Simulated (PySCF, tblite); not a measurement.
**C₆H₁₅BrSi: geometry, infrared bands and NMR shifts**

Aim: predict the infrared bands and NMR shifts of C₆H₁₅BrSi (`CC[C@@H](C[SiH3])[C@H](C)Br`).

The runs use tblite 0.8.0 and PySCF 2.14.0, with density-fitted response routines of our own; the level of theory stands in each step. All values are computed, except where a source is named. Atoms are numbered from 0 throughout.

## (1) Starting geometry

23 atoms, charge 0, multiplicity 1; geometry from: force field or distance geometry start.

Bonds of the start (Å): C0–C1 1.51, C1–C2 1.55, C2–C3 1.54, C3–Si4 1.88, C2–C5 1.56, C5–C6 1.52, C5–Br7 1.97, C0–H8 1.09, C0–H9 1.10, C0–H10 1.10, C1–H11 1.10, C1–H12 1.11, C2–H13 1.10, C3–H14 1.11, C3–H15 1.09, Si4–H16 1.48, Si4–H17 1.48, Si4–H18 1.49, C5–H19 1.09, C6–H20 1.10, C6–H21 1.09, C6–H22 1.10.

## (2) Relaxing the molecule with GFN2-xTB

Job settings and geometry (Å):

```
{"job": {"kind": "relax", "xc": "GFN2-xTB", "basis": "xTB"}, "charge": 0, "multiplicity": 1}
C     -0.697500     2.431400     0.252900
C     -0.091400     1.137600     0.736900
C      0.180500     0.085200    -0.369200
C      0.933900    -1.124500     0.207100
Si     2.785300    -0.935500     0.484700
C     -1.148400    -0.321700    -1.086400
C     -2.079600    -1.207000    -0.282700
Br    -0.719400    -1.226900    -2.777700
H     -0.130800     2.847700    -0.581000
H     -1.747200     2.293000    -0.059500
H     -0.714700     3.172200     1.059500
H      0.858500     1.386500     1.233200
H     -0.730200     0.707600     1.538800
H      0.817900     0.573800    -1.123800
H      0.478600    -1.418300     1.172100
H      0.830200    -1.995100    -0.436700
H      3.361800    -2.201300     0.989500
H      3.046300     0.133600     1.469800
H      3.444600    -0.573200    -0.798000
H     -1.683400     0.566100    -1.417000
H     -2.377200    -0.721100     0.662300
H     -2.999700    -1.412900    -0.839500
H     -1.622500    -2.170100    -0.025200
```

Started as:

```
OMP_NUM_THREADS=1 python probes_run.py task.json out
```

This one command runs all jobs of the session in turn.

Standard output:

```text
step      E/eV     max force
  0    -716.05884    0.908
  1    -716.10661    0.346
  2    -716.11847    0.222
  3    -716.12797    0.237
  4    -716.13396    0.267
  5    -716.13920    0.169
  6    -716.14241    0.145
  7    -716.14431    0.100
  8    -716.14540    0.072
  9    -716.14620    0.063
 10    -716.14687    0.061
 11    -716.14749    0.055
 12    -716.14809    0.049
 13    -716.14869    0.053
 14    -716.14929    0.052
 15    -716.14988    0.050
 16    -716.15038    0.043
 17    -716.15071    0.036
 18    -716.15092    0.037
 19    -716.15108    0.032
 20    -716.15126    0.027
 21    -716.15146    0.036
 22    -716.15164    0.033
 23    -716.15180    0.025
 24    -716.15196    0.028
 25    -716.15210    0.030
 26    -716.15223    0.030
 27    -716.15236    0.025
 28    -716.15250    0.035
 29    -716.15267    0.036
 30    -716.15285    0.029
 31    -716.15301    0.028
 32    -716.15316    0.026
 33    -716.15331    0.030
 34    -716.15347    0.028
 35    -716.15363    0.030
 36    -716.15377    0.027
 37    -716.15389    0.028
 38    -716.15400    0.023
 39    -716.15410    0.023
 40    -716.15420    0.027
 41    -716.15431    0.022
 42    -716.15442    0.022
 43    -716.15452    0.019
 44    -716.15460    0.019
 45    -716.15466    0.017
 46    -716.15472    0.014
 47    -716.15477    0.014
 48    -716.15481    0.013
 49    -716.15485    0.013
 50    -716.15488    0.013
 51    -716.15491    0.010
 52    -716.15493    0.009
```

Step by step: (not every step is listed)

```csv
step,energy from step 0 (eV),largest force (eV/Å)
0,0.0000,0.9075
1,-0.0478,0.3462
2,-0.0596,0.2217
3,-0.0691,0.2370
4,-0.0751,0.2673
5,-0.0804,0.1686
6,-0.0836,0.1448
7,-0.0855,0.0995
8,-0.0866,0.0716
11,-0.0886,0.0545
14,-0.0904,0.0520
17,-0.0919,0.0359
20,-0.0924,0.0274
23,-0.0930,0.0254
26,-0.0934,0.0301
29,-0.0938,0.0362
32,-0.0943,0.0256
35,-0.0948,0.0302
38,-0.0952,0.0229
41,-0.0955,0.0220
44,-0.0958,0.0189
47,-0.0959,0.0141
48,-0.0960,0.0134
49,-0.0960,0.0132
50,-0.0960,0.0133
51,-0.0961,0.0103
52,-0.0961,0.0095
```

Distances of close pairs at the start and the end, largest changes first:

| bond | before (Å) | after (Å) | change (Å) |
| --- | --- | --- | --- |
| C2–C5 | 1.564 | 1.533 | -0.031 |
| Si4–H18 | 1.487 | 1.463 | -0.024 |
| C3–Si4 | 1.882 | 1.905 | +0.023 |
| C1–H12 | 1.112 | 1.092 | -0.020 |
| Si4–H16 | 1.480 | 1.462 | -0.018 |
| C5–Br7 | 1.966 | 1.983 | +0.017 |
| C0–C1 | 1.508 | 1.525 | +0.017 |
| C0–H9 | 1.104 | 1.088 | -0.016 |

The final coordinates are the input of the step that follows.

## (3) Vibrational analysis with GFN2-xTB

Job settings and geometry (Å):

```
{"job": {"kind": "ir", "xc": "GFN2-xTB", "basis": "xTB"}, "charge": 0, "multiplicity": 1}
C     -0.671394     2.411097     0.260924
C     -0.093829     1.086718     0.750138
C      0.167910     0.062398    -0.362989
C      0.918272    -1.149146     0.196695
Si     2.780127    -0.862773     0.479404
C     -1.134507    -0.332946    -1.068302
C     -2.096483    -1.176075    -0.255039
Br    -0.690182    -1.320124    -2.729831
H     -0.082471     2.803362    -0.565603
H     -1.702669     2.304111    -0.067993
H     -0.654342     3.142220     1.066010
H      0.861663     1.285619     1.238309
H     -0.757262     0.655038     1.502805
H      0.799211     0.550194    -1.116687
H      0.442948    -1.469900     1.126252
H      0.822696    -1.982327    -0.503992
H      3.358286    -2.117254     0.958155
H      3.001886     0.182623     1.482689
H      3.392695    -0.456703    -0.785167
H     -1.638744     0.561820    -1.438445
H     -2.394716    -0.638883     0.643490
H     -2.991642    -1.391196    -0.835998
H     -1.642205    -2.120887     0.035255
```

Standard output:

```text
mode    cm-1     km/mol
  1      28.8      0.25
  2      47.6      1.28
  3      79.2      0.38
  4     101.2      0.36
  5     165.6      0.13
  6     188.1      1.75
  7     203.2      0.20
  8     229.4      0.28
  9     239.2      0.23
 10     269.5      0.36
 11     297.0      2.94
 12     369.2      4.97
 13     420.7      1.98
 14     513.5     37.72
 15     528.1     11.82
 16     556.4     50.59
 17     613.3      1.54
 18     761.2     14.31
 19     767.5     85.01
 20     786.9    141.34
 21     793.9    149.58
 22     801.4    167.18
 23     809.2    310.60
 24     881.3     14.09
 25     956.0     10.23
 26    1009.5     10.93
 27    1032.5      8.26
 28    1063.1      1.96
 29    1080.8      0.87
 30    1093.1      4.62
 31    1117.8      1.53
 32    1165.3      1.82
 33    1201.3     15.54
 34    1225.3     37.59
 35    1251.4     21.78
 36    1256.7      2.56
 37    1297.8      5.64
 38    1315.8      0.57
 39    1348.1      4.43
 40    1358.9      6.78
 41    1411.5     18.17
 42    1419.2      3.45
 43    1473.8      1.83
 44    1485.6      4.15
 45    1492.8      1.74
 46    1500.7      2.34
 47    1503.9      4.03
 48    1515.0      5.23
 49    2244.1    324.69
 50    2276.5    195.52
 51    2282.2    346.73
 52    2910.2     32.38
 53    2959.0     40.59
 54    2961.5     13.42
 55    2972.0     19.74
 56    2974.8     40.64
 57    2994.6     21.93
 58    3023.6     26.74
 59    3030.1     35.17
 60    3031.1     38.01
 61    3031.4     40.69
 62    3040.3      8.32
 63    3041.4     28.19
```

Which atoms move in the most intense modes:

```csv
cm⁻¹,km/mol,atoms
768,85.0,"H18 39 %, H16 36 %"
787,141.3,"H18 43 %, H17 21 %, C3 11 %"
794,149.6,"H17 20 %, H16 11 %"
801,167.2,"H17 35 %, H16 27 %"
809,310.6,"Si4 18 %, C3 17 %, H16 13 %, H17 12 %"
2244,324.7,H17 96 %
2276,195.5,H18 93 %
2282,346.7,H16 93 %
```

## (4) NMR shieldings: PBE0/pcSseg-1

Same as in step 3 but for these lines:

```diff
@@ -1,2 +1,2 @@
-{"job": {"kind": "ir", "xc": "GFN2-xTB", "basis": "xTB"}, "charge": 0, "multiplicity": 1}
+{"job": {"kind": "nmr", "xc": "PBE0", "basis": "pcSseg-1"}, "charge": 0, "multiplicity": 1}
 C     -0.671394     2.411097     0.260924
```

Level: GIAO PBE0/pcSseg-1 NMR shielding, non-relativistic, gas phase.

Standard output:

```text
coarse grid: 81904 points
cycle   1  E = -3100.2322923447  dE = -7.338e-01  |g| = 7.884e-01  |ddm| = 4.156e+00
cycle   2  E = -3100.2299159387  dE =  2.376e-03  |g| = 5.525e-01  |ddm| = 7.712e-01
cycle   3  E = -3100.2826380287  dE = -5.272e-02  |g| = 1.532e-01  |ddm| = 5.384e-01
cycle   4  E = -3100.2884733615  dE = -5.835e-03  |g| = 2.997e-02  |ddm| = 1.793e-01
cycle   5  E = -3100.2886585026  dE = -1.851e-04  |g| = 1.080e-02  |ddm| = 4.083e-02
cycle   6  E = -3100.2886859903  dE = -2.749e-05  |g| = 1.911e-03  |ddm| = 1.088e-02
cycle   7  E = -3100.2886865834  dE = -5.931e-07  |g| = 9.076e-04  |ddm| = 2.636e-03
final grid: 172832 points
cycle   8  E = -3100.2887658118  dE =  1.041e-07  |g| = 1.353e-03  |ddm| = 3.701e-03
cycle   9  E = -3100.2887651622  dE =  6.496e-07  |g| = 2.110e-03  |ddm| = 3.393e-03
cycle  10  E = -3100.2887662740  dE = -1.112e-06  |g| = 1.217e-04  |ddm| = 2.091e-03
cycle  11  E = -3100.2887662775  dE = -3.553e-09  |g| = 1.231e-05  |ddm| = 1.127e-04
cycle  12  E = -3100.2887662775  dE = -3.502e-11  |g| = 5.693e-06  |ddm| = 2.072e-05
converged SCF energy = -3100.2887662775

GIAO shielding tensors (ppm)
atom      isotropic    diamagn.    paramagn.     s11        s22        s33       span
  0 C      172.670     247.148     -74.478    158.374    172.298    187.337     28.962
  1 C      157.422     249.088     -91.666    140.808    157.353    174.105     33.297
  2 C      136.796     249.056    -112.260    124.420    138.890    147.080     22.660
  3 C      175.651     251.496     -75.845    160.318    173.437    193.197     32.879
  4 Si     419.813     879.801    -459.988    385.479    405.660    468.300     82.821
  5 C      119.428     245.829    -126.401     76.572    120.404    161.308     84.736
  6 C      167.485     247.857     -80.372    152.039    162.100    188.317     36.278
  7 Br    2121.685    3124.323   -1002.638   1407.490   1956.786   3000.780   1593.290
  8 H       30.935      30.561       0.375     26.492     29.304     37.010     10.518
  9 H       30.596      30.759      -0.164     25.246     30.608     35.932     10.686
 10 H       30.482      28.473       2.009     25.398     27.381     38.665     13.267
 11 H       29.934      33.659      -3.725     22.726     31.649     35.427     12.700
 12 H       30.704      33.566      -2.862     27.134     30.337     34.640      7.506
 13 H       29.967      35.154      -5.188     27.208     29.669     33.024      5.816
 14 H       31.351      32.934      -1.583     26.830     30.671     36.551      9.721
 15 H       30.030      31.885      -1.856     22.984     31.915     35.190     12.206
 16 H       27.772      28.334      -0.562     24.010     25.253     34.054     10.044
 17 H       27.763      29.368      -1.605     23.508     27.027     32.753      9.245
 18 H       27.955      29.209      -1.255     24.149     26.611     33.105      8.956
 19 H       27.057      32.598      -5.541     21.101     26.644     33.426     12.326
 20 H       30.480      31.190      -0.710     24.290     29.171     37.980     13.690
 21 H       30.138      29.113       1.025     24.873     28.448     37.092     12.219
 22 H       30.207      30.695      -0.488     26.510     29.449     34.663      8.153
```

It took 62 s on 1 thread of Arm Neoverse V2, shared host; peak memory 1.2 GiB.

The references, computed at this level on geometries of the same kind, shield at (ppm): 1H TMS 31.72, 13C TMS 186.9, 29Si TMS 349.2, 79Br HBr 2622. Their shielding less the atom's gives the shift. The references are single molecules in the gas phase. Atoms listed in one row are averaged.

```csv
atoms,environment,σ (ppm),δ (ppm),δ scaled to CDCl3
C5,sp3 CH bonded to Br,119.4,67.5,49.1
C2,sp3 CH,136.8,50.1,47.0
C1,sp3 CH2,157.4,29.5,26.9
C6,methyl carbon,167.5,19.4,17.1
C0,methyl carbon,172.7,14.3,12.0
C3,sp3 CH2 bonded to Si,175.7,11.3,9.1
H19,hydrogen on an sp3 CH bonded to Br,27.06,4.66,4.50
"H16, H17, H18",hydrogen on a silicon bonded to C,27.83,3.89,–
H11,hydrogen on an sp3 CH2,29.93,1.78,1.79
H13,hydrogen on an sp3 CH,29.97,1.75,1.76
H15,hydrogen on an sp3 CH2 bonded to Si,30.03,1.69,1.70
"H20, H21, H22",hydrogen on a methyl carbon,30.28,1.44,1.46
"H8, H9, H10",hydrogen on a methyl carbon,30.67,1.05,1.09
H12,hydrogen on an sp3 CH2,30.70,1.01,1.06
H14,hydrogen on an sp3 CH2 bonded to Si,31.35,0.37,0.45
Si4,"silicon bonded to C, 3 H",419.8,-70.7,–
Br7,bromine bonded to C,2122,500,–
```

The scaled column applies a straight-line fit of computed shieldings to shifts measured in CDCl3, with any fitted terms for Cl, Br or S neighbours (root-mean-square error 0.16 ppm for H, 1.9 ppm for C).

The run also stored atomic charges by several schemes (e):

```csv
atoms,Mulliken,IAO,Hirshfeld,ESP fit
C0,-0.26,-0.42,-0.12,-0.44
C1,-0.22,-0.25,-0.06,0.39
C2,-0.28,-0.10,-0.03,0.08
C3,-0.46,-0.54,-0.16,-0.51
Si4,0.51,0.60,0.32,0.31
C5,-0.26,-0.11,0.01,-0.29
C6,-0.18,-0.42,-0.13,-0.36
Br7,-0.15,-0.11,-0.05,-0.13
```

Mayer bond orders: C0–C1 1.06, C1–C2 0.99, C2–C3 1.00, C3–Si4 0.92, C2–C5 0.98, C5–C6 1.00, C5–Br7 1.00.

The fields below are evaluated on a grid from the run's orbitals.

Frontier orbitals at PBE0/pcSseg-1, with the share of their density that lies nearest to each atom:

```csv
orbital,energy (eV),lies on
HOMO,-7.75,Br7 82 %
LUMO,0.02,Br7 39 %; C5 30 %
```

ELF in a plane through or near 8 of the atoms.

Ten even steps from '0' (0.00) to '9' (1.00):
```
0000000000000000000000000000
0000000000000000000000000000
0000000000000000110000000000
0000000000000008997100000000
0000000000000019999200000000
0000015750057206996100000000
0000079994099946656740000000
0000089998089927758981000000
0000049997104614413520000000
0000243014511574100000000000
0028999218836521011000000000
0039999846535301565200000000
0018999502575104435641000000
0001585001673069849996000000
0000000000230079859996000000
0000000000000036414850000000
0000000000000000000000000000
0000000000000000000000000000
0000000000000000000000000000
0000000000000000000000000000
```
The map spans 13.1 Å across and 11.3 Å up, centred on the molecule. Atoms in the plane (x, y in Å): C1 (0.3, 1.2), C3 (-1.3, -0.8), C6 (1.6, -1.7), H10 (1.4, 3.0), H11 (-0.6, 1.8), H16 (-4.0, -0.8), H17 (-3.0, 1.4), H21 (2.5, -2.3).

On the surface of density 0.002 e/bohr³ the electrostatic potential runs from -0.74 V near Br7 to 0.92 V near H20.

## (5) Results

| quantity | value |
| --- | --- |
| strongest single infrared mode (GFN2-xTB) | 2282 cm⁻¹, 347 km/mol |
| zero-point energy (GFN2-xTB) | 119.8 kcal/mol |
| 13C shifts against TMS (PBE0/pcSseg-1) | 67.5, 50.1, 29.5, 19.4, 14.3, 11.3 ppm |
| 1H shifts against TMS (PBE0/pcSseg-1, means over atoms taken as alike) | 4.66, 3.89, 1.78, 1.75, 1.69, 1.44, 1.05, 1.01, 0.37 ppm |
| 29Si shifts against TMS (PBE0/pcSseg-1) | -70.7 ppm |
| 79Br shifts against HBr (PBE0/pcSseg-1) | 500 ppm |
| surface potential, least and greatest | -0.74 V and 0.92 V |

Over 52 steps the energy fell by 0.096 eV; of the close pairs, C2–C5 changed most, 1.564 to 1.533 Å. No mode is imaginary among the 63: a minimum at this level. The strongest single mode, at 2282 cm⁻¹, moves mainly H16. GFN2-xTB is a fitted tight-binding method: band positions and strengths are rough. Its intensities can rank the bands wrongly. C5 stands next to heavy halogen, whose spin-orbit shielding this run leaves out, so the computed shift lies too far downfield, most of all for carbon beside Br or I. H19 (hydrogen on an sp3 CH bonded to Br) lies farthest downfield among hydrogen, at 4.66 ppm; its carbon carries Br, an electronegative neighbour. At PBE0/pcSseg-1: The largest span, 1593 ppm, is at Br7, where the paramagnetic term is -1003 ppm. Spin-orbit coupling is left out, which matters for shieldings and couplings at and beside the heavy atoms.
